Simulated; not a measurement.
# Pd2Rh: a trial structure relaxed, part 2 of 2

Aim: relax Pd2Rh from this start, MoSi2 (C11b) type (I4/mmm, No. 139), and see where it ends.

DFT PBE, scalar-relativistic, plane waves, PAW.

### Step 4. Full relaxation

File input.yaml:

```yaml
crystal:
  lattice:
    - [-1.6476146211, 1.6476146211, 4.1636119078]
    - [1.6476146211, -1.6476146211, 4.1636119078]
    - [1.6476146211, 1.6476146211, -4.1636119078]
  atoms:
    - { symbol: Pd, position: [0.6641063368, 0.6641063368, 0.0] }
    - { symbol: Pd, position: [0.3358936632, 0.3358936632, 0.0] }
    - { symbol: Rh, position: [0.0, 0.0, 0.0] }
basis:
  ecutwfc: 420
kpoints:
  mp_grid: { grid: [20, 20, 20] }
hamiltonian:
  xc: pbe
scf:
  occupations: { method: gaussian, width: 0.1 }
output:
  forces: true
  stress: true
  eigenvalues: true
relax:
  adjacent_minimum: "off"
  f_tol: 0.01
  max_steps: 80
  cell: { stress_tol: 0.05 }
```

The run is started by

```
> dft run input.yaml --threads 1 --pin off --max-ram 2560MiB --backend cpu --events-out ev --progress --plain --runs-dir out
```

Log:

```text
Warning: RAYON_NUM_THREADS=1 ignored (pool sized by the plan → 1); use --threads N
basis.fft_grid_basis auto: the FFT boxes are laid along the combinations [[1, 0, 1], [0, 1, 1], [0, 0, 1]] of the cell's own vectors, 3.295, 3.295 and 4.771 Å long. The dense box has 24×24×32 points. Along the cell's own vectors, as sized, it would have 32×32×32, 1.78 times as many. Of the 16 symmetry operations that the crystal satisfies within crystal.symmetry.tolerance (time reversal apart; of a slab, those that keep its plane) the dense box along the cell's own vectors carries 16, and the one as laid loses 12 of those. basis.fft_grid_basis: typed keeps the cell's own vectors: state it where this run's energies or levels are differenced outside the engine with another run's, or held beside a run that keeps those vectors.
Engine: dft, aarch64-unknown-linux-gnu
Pseudopotentials: kind: paw
Pseudopotential: Pd, paw, valence charge 18, recommended cutoff 420 eV (normal), Pd.paw
Pseudopotential: Rh, paw, valence charge 17, recommended cutoff 420 eV (normal), Rh.paw
Functional definition: PBE
  parameter kappa = 0.804
  parameter beta = 0.06672455060314922
  exchange = pbe_x(kappa = kappa, mu = beta*pi^2/3)
  correlation = pbe_c(beta = beta)
Crystal: 3 atoms, lattice volume = 45.211 Å³
Basis set: ecut = 420 eV, 881 PW (Γ), FFT grids on a1+a3, a2+a3, a3, exchange–correlation on 48×48×64 points (8 copies of the dense FFT grid, shifted against one another)
Bands: 32, of which v1, the nominal top of the filled ones, is band 27 counted from 1 (26 counted from 0)
Symmetry: 16 space group operations
Space group: I4/mmm (ITA 139), of the structure as read, at distance tolerance 3.6e-5 Å
k-points: 641 of 8000
Non-local potential: Pd, projectors of the file, l = 0: 2, l = 1: 2, l = 2: 2, l = 3: 1
Non-local potential: Rh, projectors of the file, l = 0: 3, l = 1: 2, l = 2: 2, l = 3: 1
PAW form: soft (Blöchl's): semilocal exchange-correlation on the pseudo side does not see the compensation charge
PAW one-centre angular grid: Pd, 590 points (default); XC on 64 Gauss nodes
PAW one-centre angular grid: Rh, 590 points (default); XC on 64 Gauss nodes
Initial density: superposition of atomic densities (neutral atoms: chi_scale 0, normalization atom), corrected by the library's trained network
Initial wavefunctions: pseudopotential atomic-orbital guess
Functional: x = pbe(κ = 0.804, μ = 0.2195149727645171), c = pbe(β = 0.06672455060314922)
SCF iter   1: F=—  HF=-20348.112576 eV  |F-HF|=—  |Δ(HF+E_count)|=         —  Δρ=8.06e-3  dr2=2.51e-2  ethr=1.77e-3  ⟨swp⟩=5.2  Hψ=80088  notcnv=0
preconditioner: auto → Kerker (q_TF=auto, 2.802 Å⁻¹)  [metal: Δε(μ)=0.001 eV  Ē_g=7.774 eV  σ=0.100 eV  W_gap=0.01  n_scr=14 (ndim 8)  ℏωp=29.7 eV  f_vac=0.000  D(μ)=4.96/eV (n_scr^D=76)]
SCF iter   2: F=—  HF=-20348.111219 eV  |F-HF|=—  |Δ(HF+E_count)|=   1.36e-3  Δρ=4.05e-3  dr2=6.17e-3  ethr=4.74e-5  ⟨swp⟩=1.1  Hψ=25789  notcnv=0
SCF iter   3: F=—  HF=-20348.110953 eV  |F-HF|=—  |Δ(HF+E_count)|=   2.66e-4  Δρ=4.84e-4  dr2=1.77e-4  ethr=1.16e-5  ⟨swp⟩=1.0  Hψ=20250  notcnv=0
SCF iter   4: F=—  HF=-20348.110936 eV  |F-HF|=—  |Δ(HF+E_count)|=   1.71e-5  Δρ=1.22e-4  dr2=8.23e-6  ethr=3.34e-7  ⟨swp⟩=1.3  Hψ=21035  notcnv=0
SCF iter   5: F=—  HF=-20348.110933 eV  |F-HF|=—  |Δ(HF+E_count)|=   3.07e-6  Δρ=3.30e-5  dr2=7.24e-7  ethr=1.55e-8  ⟨swp⟩=2.3  Hψ=31400  notcnv=0
SCF iter   6: F=-20348.110933 eV  HF=-20348.110933 eV  |F-HF|=1.49e-8  |Δ(HF+E_count)|=   6.67e-8  Δρ=1.00e-5  dr2=3.51e-8  ethr=1.89e-10  ⟨swp⟩=5.5  Hψ=72966  notcnv=0
SCF 1 converged in 6 iterations: F = -20348.110933 eV  dr2 = 3.51e-8
relax step   1: F+E_penalty+E_count = -20348.11093292 eV  Δ(F+E_penalty+E_count) = +0.000e0 eV  max|allowed force component| = 3.403e-2 eV/Å  Δτ_max = 0.0000 Å  P = +0.031 GPa  Ω = 45.211 Å³  (6 SCF iters, dr2 threshold 1.00e-7 eV, accepted)
Crystal: 3 atoms, lattice volume = 45.256 Å³
Basis set: ecut = 420 eV, 897 PW (Γ), FFT grids on a1+a3, a2+a3, a3, exchange–correlation on 48×48×64 points (8 copies of the dense FFT grid, shifted against one another)
Initial density: handed on by an earlier stage of this run
Initial wavefunctions: those handed on with the density
iter 1 solved again at ethr=7.76e-7 eV; its pass at ethr=3.10e-3 eV (dr2=4.11e-4 eV) is discarded
SCF iter   1: F=—  HF=-20348.111466 eV  |F-HF|=—  |Δ(HF+E_count)|=         —  Δρ=1.11e-3  dr2=1.56e-4  ethr=7.76e-7  ⟨swp⟩=2.0  Hψ=87754  notcnv=0
preconditioner: auto → Kerker (q_TF=auto, 2.801 Å⁻¹)  [metal: Δε(μ)=0.001 eV  Ē_g=7.773 eV  σ=0.100 eV  W_gap=0.00  n_scr=14 (ndim 8)  ℏωp=29.7 eV  f_vac=0.000  D(μ)=4.96/eV (n_scr^D=76)]
SCF iter   2: F=—  HF=-20348.111431 eV  |F-HF|=—  |Δ(HF+E_count)|=   3.47e-5  Δρ=5.07e-4  dr2=3.48e-5  ethr=2.95e-7  ⟨swp⟩=1.0  Hψ=20512  notcnv=0
SCF iter   3: F=—  HF=-20348.111423 eV  |F-HF|=—  |Δ(HF+E_count)|=   8.02e-6  Δρ=9.01e-5  dr2=1.34e-6  ethr=6.57e-8  ⟨swp⟩=2.1  Hψ=32214  notcnv=0
iter 4 did not close the SCF: its close was put off for the readings that it lacked (scf_convergence_deferred on its scf_iter line)
SCF iter   4: F=-20348.111423 eV  HF=-20348.111423 eV  |F-HF|=3.62e-9  |Δ(HF+E_count)|=   1.83e-8  Δρ=1.32e-5  dr2=3.33e-8  ethr=2.53e-9  ⟨swp⟩=2.0  Hψ=27659  notcnv=0
iter 5 did not close the SCF: its close was put off for the readings that it lacked (scf_convergence_deferred on its scf_iter line)
SCF iter   5: F=-20348.111423 eV  HF=-20348.111423 eV  |F-HF|=4.23e-9  |Δ(HF+E_count)|=   6.74e-9  Δρ=3.93e-6  dr2=8.69e-9  ethr=6.28e-11  ⟨swp⟩=2.7  Hψ=36390  notcnv=0
SCF iter   6: F=-20348.111423 eV  HF=-20348.111423 eV  |F-HF|=3.75e-10  |Δ(HF+E_count)|=  4.55e-10  Δρ=1.29e-6  dr2=7.06e-10  ethr=1.64e-11  ⟨swp⟩=1.1  Hψ=43832  notcnv=0
SCF 2 converged in 6 iterations: F = -20348.111423 eV  dr2 = 7.06e-10
relax step   2: F+E_penalty+E_count = -20348.11142289 eV  Δ(F+E_penalty+E_count) = -4.900e-4 eV  max|allowed force component| = 5.775e-3 eV/Å  Δτ_max = 0.0024 Å  P = -0.083 GPa  Ω = 45.256 Å³  energy of the carried Pulay correction = -2.113e-5 eV  (6 SCF iters, dr2 threshold 3.00e-7 eV, accepted)
iter 1 solved again at ethr=1.44e-7 eV; its pass at ethr=3.10e-3 eV (dr2=7.63e-5 eV) is discarded
SCF iter   1: F=—  HF=-20348.111463 eV  |F-HF|=—  |Δ(HF+E_count)|=         —  Δρ=3.86e-4  dr2=6.56e-5  ethr=1.44e-7  ⟨swp⟩=2.0  Hψ=85425  notcnv=0
preconditioner: auto → Kerker (q_TF=auto, 2.802 Å⁻¹)  [metal: Δε(μ)=0.002 eV  Ē_g=7.783 eV  σ=0.100 eV  W_gap=0.01  n_scr=14 (ndim 8)  ℏωp=29.7 eV  f_vac=0.000  D(μ)=4.94/eV (n_scr^D=76)]
SCF iter   2: F=—  HF=-20348.111459 eV  |F-HF|=—  |Δ(HF+E_count)|=   4.49e-6  Δρ=1.70e-4  dr2=1.55e-5  ethr=1.24e-7  ⟨swp⟩=1.0  Hψ=20512  notcnv=0
SCF iter   3: F=—  HF=-20348.111453 eV  |F-HF|=—  |Δ(HF+E_count)|=   5.86e-6  Δρ=3.51e-5  dr2=8.45e-7  ethr=2.92e-8  ⟨swp⟩=1.0  Hψ=20512  notcnv=0
iter 4 did not close the SCF: its close was put off for the readings that it lacked (scf_convergence_deferred on its scf_iter line)
SCF iter   4: F=-20348.111453 eV  HF=-20348.111453 eV  |F-HF|=1.63e-8  |Δ(HF+E_count)|=   1.34e-7  Δρ=9.90e-6  dr2=3.07e-8  ethr=1.59e-9  ⟨swp⟩=2.1  Hψ=29195  notcnv=0
iter 5 did not close the SCF: its close was put off for the readings that it lacked (scf_convergence_deferred on its scf_iter line)
SCF iter   5: F=-20348.111453 eV  HF=-20348.111453 eV  |F-HF|=2.07e-9  |Δ(HF+E_count)|=   6.40e-9  Δρ=3.58e-6  dr2=5.25e-9  ethr=5.79e-11  ⟨swp⟩=2.7  Hψ=37778  notcnv=0
SCF iter   6: F=-20348.111453 eV  HF=-20348.111453 eV  |F-HF|=1.31e-10  |Δ(HF+E_count)|=  5.60e-10  Δρ=1.00e-6  dr2=2.79e-10  ethr=9.91e-12  ⟨swp⟩=1.8  Hψ=61196  notcnv=0
SCF 3 converged in 6 iterations: F = -20348.111453 eV  dr2 = 2.79e-10
relax step   3: F+E_penalty+E_count = -20348.11145293 eV  Δ(F+E_penalty+E_count) = -3.004e-5 eV  max|allowed force component| = 1.187e-3 eV/Å  Δτ_max = 0.0006 Å  P = +0.109 GPa  Ω = 45.211 Å³  energy of the carried Pulay correction = -1.699e-7 eV  (6 SCF iters, dr2 threshold 6.39e-8 eV, accepted)
Crystal: 3 atoms, lattice volume = 45.238 Å³
iter 1 solved again at ethr=2.11e-8 eV; its pass at ethr=3.10e-3 eV (dr2=1.12e-5 eV) is discarded
SCF iter   1: F=—  HF=-20348.111453 eV  |F-HF|=—  |Δ(HF+E_count)|=         —  Δρ=1.29e-4  dr2=1.20e-5  ethr=2.11e-8  ⟨swp⟩=2.4  Hψ=86260  notcnv=0
preconditioner: auto → Kerker (q_TF=auto, 2.801 Å⁻¹)  [metal: Δε(μ)=0.000 eV  Ē_g=7.777 eV  σ=0.100 eV  W_gap=0.00  n_scr=14 (ndim 8)  ℏωp=29.7 eV  f_vac=0.000  D(μ)=4.95/eV (n_scr^D=76)]
SCF iter   2: F=—  HF=-20348.111450 eV  |F-HF|=—  |Δ(HF+E_count)|=   2.75e-6  Δρ=6.07e-5  dr2=3.00e-6  ethr=2.11e-8  ⟨swp⟩=1.0  Hψ=20512  notcnv=0
SCF iter   3: F=—  HF=-20348.111450 eV  |F-HF|=—  |Δ(HF+E_count)|=   3.43e-7  Δρ=1.32e-5  dr2=1.45e-7  ethr=5.66e-9  ⟨swp⟩=1.0  Hψ=20512  notcnv=0
iter 4 did not close the SCF: its close was put off for the readings that it lacked (scf_convergence_deferred on its scf_iter line)
SCF iter   4: F=-20348.111450 eV  HF=-20348.111450 eV  |F-HF|=1.23e-9  |Δ(HF+E_count)|=   2.14e-8  Δρ=3.48e-6  dr2=3.79e-9  ethr=2.73e-10  ⟨swp⟩=1.2  Hψ=21542  notcnv=0
iter 5 did not close the SCF: its close was put off for the readings that it lacked (scf_convergence_deferred on its scf_iter line)
SCF iter   5: F=-20348.111450 eV  HF=-20348.111450 eV  |F-HF|=1.60e-10  |Δ(HF+E_count)|=  4.77e-10  Δρ=1.05e-6  dr2=5.15e-10  ethr=7.15e-12  ⟨swp⟩=2.1  Hψ=29875  notcnv=0
SCF iter   6: F=-20348.111450 eV  HF=-20348.111450 eV  |F-HF|=1.82e-11  |Δ(HF+E_count)|=  1.46e-11  Δρ=3.22e-7  dr2=2.96e-11  ethr=1.00e-12  ⟨swp⟩=1.4  Hψ=54345  notcnv=0
SCF 4 converged in 6 iterations: F = -20348.111450 eV  dr2 = 2.96e-11
relax step   4: F+E_penalty+E_count = -20348.11144962 eV  Δ(F+E_penalty+E_count) = +3.315e-6 eV  max|allowed force component| = 1.139e-4 eV/Å  Δτ_max = 0.0000 Å  P = -0.005 GPa  Ω = 45.238 Å³  energy of the carried Pulay correction = -1.276e-5 eV  (6 SCF iters, dr2 threshold 4.35e-8 eV, accepted)
Initial wavefunctions: pseudopotential atomic-orbital guess (no wavefunctions were taken with the density)
iter 1 solved again at ethr=2.60e-8 eV; its pass at ethr=3.10e-3 eV (dr2=1.38e-5 eV) is discarded
SCF iter   1: F=—  HF=-20348.111422 eV  |F-HF|=—  |Δ(HF+E_count)|=         —  Δρ=1.41e-4  dr2=1.98e-7  ethr=2.60e-8  ⟨swp⟩=3.0  Hψ=126185  notcnv=0
preconditioner: auto → Kerker (q_TF=auto, 2.801 Å⁻¹)  [metal: Δε(μ)=0.001 eV  Ē_g=7.778 eV  σ=0.100 eV  W_gap=0.01  n_scr=14 (ndim 8)  ℏωp=29.7 eV  f_vac=0.000  D(μ)=4.95/eV (n_scr^D=76)]
SCF iter   2: F=—  HF=-20348.111440 eV  |F-HF|=—  |Δ(HF+E_count)|=   1.79e-5  Δρ=7.17e-5  dr2=4.97e-8  ethr=3.73e-10  ⟨swp⟩=1.5  Hψ=22782  notcnv=0
SCF iter   3: F=—  HF=-20348.111447 eV  |F-HF|=—  |Δ(HF+E_count)|=   6.76e-6  Δρ=1.34e-6  dr2=1.05e-10  ethr=9.38e-11  ⟨swp⟩=1.0  Hψ=20512  notcnv=0
iter 4 did not close the SCF: its close was put off for the readings that it lacked (scf_convergence_deferred on its scf_iter line)
SCF iter   4: F=-20348.111447 eV  HF=-20348.111447 eV  |F-HF|=0.00e0  |Δ(HF+E_count)|=   1.73e-9  Δρ=2.21e-7  dr2=7.32e-12  ethr=1.00e-12  ⟨swp⟩=2.2  Hψ=29154  notcnv=0
iter 5 did not close the SCF: its close was put off for the readings that it lacked (scf_convergence_deferred on its scf_iter line)
SCF iter   5: F=-20348.111447 eV  HF=-20348.111447 eV  |F-HF|=3.64e-12  |Δ(HF+E_count)|=  1.09e-11  Δρ=7.41e-8  dr2=8.37e-13  ethr=1.00e-12  ⟨swp⟩=1.0  Hψ=20512  notcnv=0
iter 6 did not close the SCF: its close was put off for the readings that it lacked (scf_convergence_deferred on its scf_iter line)
SCF iter   6: F=-20348.111447 eV  HF=-20348.111447 eV  |F-HF|=0.00e0  |Δ(HF+E_count)|=    0.00e0  Δρ=1.31e-8  dr2=6.63e-14  ethr=1.00e-12  ⟨swp⟩=1.0  Hψ=20512  notcnv=0
iter 7 did not close the SCF: its close was put off for the readings that it lacked (scf_convergence_deferred on its scf_iter line)
SCF iter   7: F=-20348.111447 eV  HF=-20348.111447 eV  |F-HF|=3.64e-12  |Δ(HF+E_count)|=  3.64e-12  Δρ=3.82e-9  dr2=1.04e-14  ethr=1.00e-12  ⟨swp⟩=1.0  Hψ=20512  notcnv=0
SCF iter   8: F=-20348.111447 eV  HF=-20348.111447 eV  |F-HF|=0.00e0  |Δ(HF+E_count)|=    0.00e0  Δρ=1.93e-9  dr2=8.59e-16  ethr=1.00e-12  ⟨swp⟩=2.0  Hψ=55254  notcnv=0
SCF 5 converged in 8 iterations: F = -20348.111447 eV  dr2 = 8.59e-16
relax step   5: F+E_penalty+E_count = -20348.11144712 eV  Δ(F+E_penalty+E_count) = +2.496e-6 eV  max|allowed force component| = 1.229e-4 eV/Å  Δτ_max = 0.0000 Å  P = -0.005 GPa  Ω = 45.238 Å³  stress off target by 1.07e-2 GPa  SCF on the basis re-selected at this cell (its energy is not comparable with the rows above)  (8 SCF iters)
basis re-selected at this cell: Δ(F+E_penalty+E_count) = +2.496e-6 eV, ΔP = +0.000 GPa vs the last step (what re-selecting the basis moved, of the pressure what is left beyond the Pulay correction that the steps carried, after the strain that the cell walked since its last selection, with what the two solves' SCF thresholds leave and, on support functions, any second-order correction that the steps lacked; it is no measure of the basis error at this ecutwfc). This SCF's stress stands 1.07e-2 GPa from its target on what of the cell is left free (relax.cell.stress_tol is 5.00e-2 GPa) and its largest allowed force component is 1.23e-4 eV/Å (relax.f_tol is 1.00e-2 eV/Å): within both
SCF converged after 8 iterations
Free energy (F): -20348.111447 eV
Harris-Foulkes:  -20348.111447 eV  (|F-HF|=0.00e0)
Internal energy: -20348.086694 eV  (E = F + TS)
E sigma→0 (E₀):  -20348.099071 eV
Entropy (-TS):   -0.024753 eV (-8.251 meV/atom)
Fermi energy:    19.516369 eV
--- Per-component energies (eV) ---
  E_band       = -414.095412
  E_kinetic    = 1599.010135
  E_local      = -5260.178959  (includes V_loc(G=0)·N_el)
  E_nonlocal   = 789.648940
  E_hartree    = 2044.209060
  E_xc         = -558.447881
  E_vxc        = -700.710516  (∫ρ·V_xc dr)
  E_paw        = -11087.511576  (= ΣΔE_a)
  E_vpaw       = -930.284483  (= ΣTr[D̂ρ^β])
  E_aug_tail   = 0.001351  (compensation charges beyond the density's cutoff)
  E_ewald      = -7874.817763
  E_smearing   = -0.024753  (= −TS)
  E_closure    = 0.000000  (closes the sum)
  Σ components = -20348.111447   (vs F -20348.111447, Δ=0.00e0)
--- Forces (eV/Å), atoms counted from 1 ---
  atom   1  Pd    -0.00000000    -0.00000000    -0.00012288
  atom   2  Pd     0.00000000     0.00000000     0.00012288
  atom   3  Rh     0.00000000     0.00000000     0.00000000
  max |Σ_I F_I| component: 8.67e-19 eV/Å
--- Stress (GPa, compression-positive) ---
       -0.010673      -0.000000       0.000000
       -0.000000      -0.010673      -0.000000
        0.000000      -0.000000       0.007809
  P = ⅓ Tr σ = -0.0045 GPa (-0.045 kbar)
--- Band table (eV; the first three rows and the last of 641) ---
  k-point 0: bands = ["-64.8480", "-64.7980", "-58.6127", "-30.7338", "-30.5567", "-30.5567", "-30.5244", "-30.4341", "-30.4341", "-26.5841", "-26.4399", "-26.4399", "12.3627", "15.3567", "15.4624", "15.6987", "15.8139", "15.8717", "17.0287", "17.0287", "17.1625", "17.1625", "17.4561", "17.8847", "17.8847", "18.5012", "19.2311", "19.4024", "25.4352", "25.5358", "31.8996", "31.8996"]
  k-point 1: bands = ["-64.8474", "-64.7984", "-58.6126", "-30.7338", "-30.5624", "-30.5578", "-30.5165", "-30.4371", "-30.4343", "-26.5838", "-26.4411", "-26.4407", "12.4468", "15.3678", "15.4675", "15.7030", "15.8298", "15.8553", "17.0215", "17.0268", "17.0389", "17.2071", "17.4540", "17.6391", "17.9037", "18.7879", "19.2130", "19.4994", "25.5067", "25.5991", "31.3309", "31.3511"]
  k-point 2: bands = ["-64.8458", "-64.7996", "-58.6124", "-30.7337", "-30.5715", "-30.5610", "-30.5008", "-30.4463", "-30.4346", "-26.5831", "-26.4445", "-26.4432", "12.6910", "15.4033", "15.4868", "15.7023", "15.7730", "15.8899", "16.8139", "16.8780", "16.9954", "17.3325", "17.4136", "17.5070", "17.9613", "19.1625", "19.1868", "19.6975", "25.7152", "25.7882", "30.2361", "30.3798"]
  k-point 640: bands = ["-64.8369", "-64.8090", "-58.6130", "-30.6432", "-30.6101", "-30.5723", "-30.5723", "-30.4188", "-30.4188", "-26.5916", "-26.4388", "-26.4388", "14.1671", "14.2289", "14.6379", "14.6535", "16.3166", "16.3166", "16.6637", "16.8245", "16.8245", "16.8934", "17.5892", "18.3123", "19.0843", "19.7005", "19.7437", "19.7437", "20.1605", "26.7891", "26.7891", "32.5750"]
--- Relaxed structure (4 steps of the walk, 4 accepted, 1 SCFs on fresh bases) ---
  F+E_penalty+E_count = -20348.11144712 eV   max|allowed force component| = 1.229e-4 eV/Å   (the final SCF, on the basis selected at the relaxed cell)
  cell:  # Å, volume = 45.2379 Å³
    - [-1.6513552652477304, 1.6513552652477304, 4.1472570335612895]
    - [1.6513552652477304, -1.6513552652477304, 4.1472570335612895]
    - [1.6513552652477304, 1.6513552652477304, -4.1472570335612895]
  atoms:
    - { symbol: Pd, position: [0.6638900323174985, 0.6638900323174985, 6.19603597977201e-35] }
    - { symbol: Pd, position: [0.33610996768250134, 0.33610996768250134, 4.4458672655078975e-35] }
    - { symbol: Rh, position: [-1.3562470374459882e-22, -1.3562470374461107e-22, -8.447274584419435e-36] }
```

Run time: 4.1 min. Hardware: 1 thread of Arm Neoverse V1, shared host; peak memory 0.88 GiB.

Step by step:

```
step  E - E(step 1) (eV/cell)  largest force component (eV/Å)  pressure (GPa)  volume (Å³)
   1                   0.0000                          0.0340            0.03        45.21
   2                  -0.0005                          0.0058           -0.08        45.26
   3                  -0.0005                          0.0012            0.11        45.21
   4                  -0.0005                          0.0001            0.00        45.24
   5                  -0.0005                          0.0001            0.00        45.24
```

Step 1 is the start. Step 5 repeats the geometry before it on a plane-wave basis chosen anew for that cell, so its energy need not be comparable with the rows above.

Lengths and angles in the start's conventional setting:

|  | before | after | change |
| --- | --- | --- | --- |
| a (Å) | 3.295 | 3.303 | +0.2 % |
| b (Å) | 3.295 | 3.303 | +0.2 % |
| c (Å) | 8.327 | 8.295 | -0.4 % |
| volume (Å³/atom) | 15.07 | 15.08 | +0.1 % |
| shortest distance (Å) | 2.701 | 2.702 | 0.0 % |
| space group (0.01 Å) | I4/mmm | I4/mmm | same |

Forces and stress were held to the start's 16 operations: a distortion of lower symmetry was not tested.

### Step 5. Results

What follows sums up all 2 parts. Changes of volume or cell count from the first structure of part 1.

Formation energies count from the elements, computed with the same settings in runs not shown here.

```
                          quantity                                                                      value
               cell (conventional)  a = 3.303 Å, b = 3.303 Å, c = 8.295 Å, α = 90.00°, β = 90.00°, γ = 90.00°
                       space group                                                           I4/mmm (No. 139)
                            volume                                                              15.08 Å³/atom
                   gap on the mesh                                                               none (metal)
formation energy from the elements                                                             +0.164 eV/atom
```

**Reading.** The space group stayed I4/mmm, and from the first guess the volume went from 13.29 to 15.08 Å³/atom. The formation energy of +0.16 eV/atom is positive, so the elements lie lower than this structure; another structure of the compound can lie lower.
